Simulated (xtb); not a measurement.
# C2H6BFSi (SMILES C=CB(F)[SiH3]) at GFN2-xTB, part 2 of 2

xtb 6.7.1.

### Step 3. The distorted shape, same level

input.xyz

```xyz
11
C2H6BFSi
C     -2.47017600     0.56237600     1.64437100
C     -1.83394600    -0.57239400     1.35859100
B     -0.55445600    -0.64996400     0.47525100
F     -0.05416600    -1.86914400     0.29458100
Si     0.34447400     0.89825600    -0.36858900
H     -3.35677600     0.59817600     2.25876100
H     -2.11911600     1.50965600     1.26456100
H     -2.23598600    -1.49303400     1.77090100
H      0.78853400     1.89799600     0.61603100
H      2.49091000     0.27192000    -1.77464000
H     -0.53914600     1.62992600    -1.29059900
```

The run is started by

```
$ xtb input.xyz --gfn 2 --grad --uhf 0 --json | tee input.out
```

The program printed:

```text
* xtb version 6.7.1
   ID    Z sym.   atoms
    1    6 C      1, 2
    2    5 B      3
    3    9 F      4
    4   14 Si     5
    5    1 H      6-11

           -------------------------------------------------
          |                Calculation Setup                |
           -------------------------------------------------

          program call               : xtb input.xyz --gfn 2 --grad --uhf 0 --json
          coordinate file            : input.xyz
          omp threads                :                     1

molecular fragmentation (1/2 indicates fragments):
11111111121
# atoms in fragment 1/2:    10     1
 fragment masses (1/2) :       86.96        1.01
CMA distance (Bohr)    :   7.343
constraining FC (au)   :  0.0500

           -------------------------------------------------
          |                 G F N 2 - x T B                 |
           -------------------------------------------------

      * Hamiltonian:
        H0-scaling (s, p, d)           1.850000    2.230000    2.230000
        zeta-weighting                 0.500000
      * Dispersion:
        s8                             2.700000
        a1                             0.520000
        a2                             5.000000
        s9                             5.000000
      * Repulsion:
        kExp                           1.500000    1.000000
        rExp                           1.000000
      * Coulomb:
        alpha                          2.000000
        third order                    shell-resolved
        anisotropic                    true
        a3                             3.000000
        a5                             4.000000
        cn-shift                       1.200000
        cn-exp                         4.000000
        max-rad                        5.000000

          ...................................................
          :                      SETUP                      :
          :.................................................:
          :  # basis functions                  32          :
          :  # atomic orbitals                  31          :
          :  # shells                           17          :
          :  # electrons                        28          :
          :  max. iterations                   250          :
          :  Hamiltonian                  GFN2-xTB          :
          :  restarted?                      false          :
          :  GBSA solvation                  false          :
          :  PC potential                    false          :
          :  electronic temp.          300.0000000     K    :
          :  accuracy                    1.0000000          :
          :  -> integral cutoff          0.2500000E+02      :
          :  -> integral neglect         0.1000000E-07      :
          :  -> SCF convergence          0.1000000E-05 Eh   :
          :  -> wf. convergence          0.1000000E-03 e    :
          :  Broyden damping             0.4000000          :
          :  net charge                          0          :
          :  unpaired electrons                  0          :
          ...................................................

 iter      E             dE          RMSdq      gap      omega  full diag
   1    -14.8079424 -0.148079E+02  0.874E+00    2.39       0.0  T
   2    -14.9906759 -0.182734E+00  0.676E+00    0.50       1.0  T
   3    -15.0657256 -0.750498E-01  0.341E+00    1.28       1.0  T
   4    -14.9767333  0.889923E-01  0.476E+00    0.38       1.0  T
   5    -15.0677265 -0.909932E-01  0.197E+00    0.62       1.0  T
   6    -15.0796968 -0.119703E-01  0.117E+00    0.93       1.0  T
   7    -15.0811598 -0.146300E-02  0.371E-01    1.12       1.0  T
   8    -15.0820891 -0.929290E-03  0.262E-01    1.04       1.0  T
   9    -15.0821382 -0.491371E-04  0.977E-02    1.04       1.0  T
  10    -15.0821539 -0.157476E-04  0.238E-02    1.05       1.3  T
  11    -15.0821544 -0.416462E-06  0.757E-03    1.05       4.0  T
  12    -15.0821544 -0.188809E-10  0.414E-03    1.05       7.3  T
  13    -15.0821544 -0.721552E-07  0.174E-03    1.05      17.3  T
  14    -15.0821544  0.287701E-08  0.925E-04    1.05      32.6  T
  15    -15.0821544 -0.331774E-08  0.331E-04    1.05      91.1  T

   *** convergence criteria satisfied after 15 iterations ***

         #    Occupation            Energy/Eh            Energy/eV
      -------------------------------------------------------------
         1        2.0000           -0.8182463             -22.2656
       ...           ...                  ...                  ...
         8        2.0000           -0.5233222             -14.2403
         9        2.0000           -0.4839186             -13.1681
        10        2.0000           -0.4573286             -12.4445
        11        2.0000           -0.4519456             -12.2981
        12        2.0000           -0.4420275             -12.0282
        13        2.0000           -0.4020344             -10.9399
        14        2.0000           -0.3451715              -9.3926 (HOMO)
        15                         -0.3065667              -8.3421 (LUMO)
        16                         -0.2813675              -7.6564
        17                         -0.2176588              -5.9228
        18                         -0.1698124              -4.6208
        19                         -0.1602769              -4.3614
       ...                                ...                  ...
        31                          0.6831547              18.5896
      -------------------------------------------------------------
                  HL-Gap            0.0386048 Eh            1.0505 eV
             Fermi-level           -0.3258691 Eh           -8.8673 eV

 SCC (total)                   0 d,  0 h,  0 min,  0.009 sec
 SCC setup                      ...        0 min,  0.000 sec (  0.879%)
 Dispersion                     ...        0 min,  0.000 sec (  0.562%)
 classical contributions        ...        0 min,  0.000 sec (  0.195%)
 integral evaluation            ...        0 min,  0.001 sec ( 11.566%)
 iterations                     ...        0 min,  0.005 sec ( 58.779%)
 molecular gradient             ...        0 min,  0.002 sec ( 26.628%)
 printout                       ...        0 min,  0.000 sec (  1.252%)

         :::::::::::::::::::::::::::::::::::::::::::::::::::::
         ::                     SUMMARY                     ::
         :::::::::::::::::::::::::::::::::::::::::::::::::::::
         :: total energy             -14.926992669456 Eh    ::
         :: gradient norm              0.052480177239 Eh/a0 ::
         :: HOMO-LUMO gap              1.050491362586 eV    ::
         ::.................................................::
         :: SCC energy               -15.082151411634 Eh    ::
         :: -> isotropic ES            0.048564271940 Eh    ::
         :: -> anisotropic ES          0.001510001729 Eh    ::
         :: -> anisotropic XC          0.006839025402 Eh    ::
         :: -> dispersion             -0.007315529970 Eh    ::
         :: repulsion energy           0.155158742178 Eh    ::
         :: add. restraining           0.000000000000 Eh    ::
         :: total charge               0.000000000000 e     ::
         :::::::::::::::::::::::::::::::::::::::::::::::::::::

           -------------------------------------------------
          |                Property Printout                |
           -------------------------------------------------

    * Orbital Energies and Occupations

         #    Occupation            Energy/Eh            Energy/eV
      -------------------------------------------------------------
         1        2.0000           -0.8182463             -22.2656
         2        2.0000           -0.7140189             -19.4294
         3        2.0000           -0.6403828             -17.4257
         4        2.0000           -0.5805866             -15.7986
         5        2.0000           -0.5482833             -14.9195
         6        2.0000           -0.5344322             -14.5426
         7        2.0000           -0.5267167             -14.3327
         8        2.0000           -0.5233222             -14.2403
         9        2.0000           -0.4839186             -13.1681
        10        2.0000           -0.4573286             -12.4445
        11        2.0000           -0.4519456             -12.2981
        12        2.0000           -0.4420275             -12.0282
        13        2.0000           -0.4020344             -10.9399
        14        2.0000           -0.3451715              -9.3926 (HOMO)
        15                         -0.3065667              -8.3421 (LUMO)
        16                         -0.2813675              -7.6564
        17                         -0.2176588              -5.9228
        18                         -0.1698124              -4.6208
        19                         -0.1602769              -4.3614
        20                         -0.1182519              -3.2178
        21                         -0.0933492              -2.5402
        22                         -0.0616872              -1.6786
        23                          0.1332098               3.6248
        24                          0.1349382               3.6719
        25                          0.2153988               5.8613
       ...                                ...                  ...
        31                          0.6831547              18.5896
      -------------------------------------------------------------
                  HL-Gap            0.0386048 Eh            1.0505 eV
             Fermi-level           -0.3258691 Eh           -8.8673 eV

     #   Z          covCN         q      C6AA      α(0)
     1   6 C        2.835    -0.067    29.655     8.924
     2   6 C        2.808    -0.117    30.956     9.115
     3   5 B        2.559     0.302    17.834     7.233
     4   9 F        0.723    -0.259    11.868     4.068
     5  14 Si       2.766     0.429   177.717    29.273
     6   1 H        0.926     0.058     2.225     2.332
     7   1 H        0.926     0.049     2.331     2.387
     8   1 H        0.925     0.054     2.271     2.356
     9   1 H        0.916    -0.080     4.921     3.469
    10   1 H        0.000    -0.289    51.587    13.133
    11   1 H        0.916    -0.080     4.918     3.469

 Mol. C6AA /au·bohr⁶  :       2262.164910
 Mol. C8AA /au·bohr⁸  :      70551.886822
 Mol. α(0) /au        :         85.761091

Wiberg/Mayer (AO) data.
largest (>0.10) Wiberg bond orders for each atom

 ---------------------------------------------------------------------------
     #   Z sym  total        # sym  WBO       # sym  WBO       # sym  WBO
 ---------------------------------------------------------------------------
     1   6 C    3.983 --     2 C    1.918     6 H    0.975     7 H    0.973
     2   6 C    3.966 --     1 C    1.918     3 B    1.067     8 H    0.964
     3   5 B    3.288 --     4 F    1.139     2 C    1.067     5 Si   0.842
     4   9 F    1.193 --     3 B    1.139
     5  14 Si   3.458 --     9 H    0.885    11 H    0.885     3 B    0.842
                            10 H    0.834
     6   1 H    0.997 --     1 C    0.975
     7   1 H    0.997 --     1 C    0.973
     8   1 H    0.996 --     2 C    0.964
     9   1 H    0.994 --     5 Si   0.885
    10   1 H    0.908 --     5 Si   0.834
    11   1 H    0.994 --     5 Si   0.885
 ---------------------------------------------------------------------------

Topologies differ in total number of bonds
Writing topology from bond orders to xtbtopo.mol

molecular dipole:
                 x           y           z       tot (Debye)
 q only:       -1.482       0.696       0.936
   full:       -1.709       0.413       1.134       5.318
molecular quadrupole (traceless):
                xx          xy          yy          xz          yz          zz
 q only:       -2.107      -0.818       1.223       4.454       0.962       0.884
  q+dip:       -0.664      -1.540       0.167       2.237       1.344       0.498
   full:       -1.413      -0.829      -0.114       4.446       1.247       1.527

           -------------------------------------------------
          | TOTAL ENERGY              -14.926992669456 Eh   |
          | GRADIENT NORM               0.052480177239 Eh/α |
          | HOMO-LUMO GAP               1.050491362586 eV   |
           -------------------------------------------------

------------------------------------------------------------------------
------------------------------------------------------------------------
 total:
 * wall-time:     0 d,  0 h,  0 min,  0.019 sec
 *  cpu-time:     0 d,  0 h,  0 min,  0.019 sec
 * ratio c/w:     0.999 speedup
 SCF:
 * wall-time:     0 d,  0 h,  0 min,  0.009 sec
 *  cpu-time:     0 d,  0 h,  0 min,  0.009 sec
 * ratio c/w:     0.999 speedup
```

Standard error:

```text
normal termination of xtb
```

It took 0.042 s on 1 thread of Intel Xeon Platinum 8259CL at 2.50GHz (Skylake/Cascade Lake), shared host.

### Step 4. Summary of results

This closing draws on all 2 parts.

Level: GFN2-xTB.

| quantity | value |
| --- | --- |
| first shape: total energy | -15.02294 Eh |
| first shape: dipole moment | 1.71 D |
| first shape: HOMO energy | -10.25 eV |
| first shape: LUMO energy | -7.81 eV |
| first shape: HOMO–LUMO gap | 2.44 eV |
| first shape: dispersion energy | -15.87 kJ/mol |
| first shape: largest force on an atom | 0.009 eV/Å |
| first shape: mean polarisability (D4 model) | 67.5 bohr³ |
| distorted shape: total energy | -14.92699 Eh |
| distorted shape: dipole moment | 5.32 D |
| distorted shape: HOMO energy | -9.39 eV |
| distorted shape: LUMO energy | -8.34 eV |
| distorted shape: HOMO–LUMO gap | 1.05 eV |
| distorted shape: dispersion energy | -19.21 kJ/mol |
| distorted shape: largest force on an atom | 2.209 eV/Å |
| distorted shape: mean polarisability (D4 model) | 85.8 bohr³ |
| energy change with the Si5–H10 bond stretched from 1.467 to 2.641 Å | 2.611 eV |

**Reading.** With the Si5–H10 bond stretched from 1.467 to 2.641 Å the energy rises by 2.61 eV (252 kJ/mol).
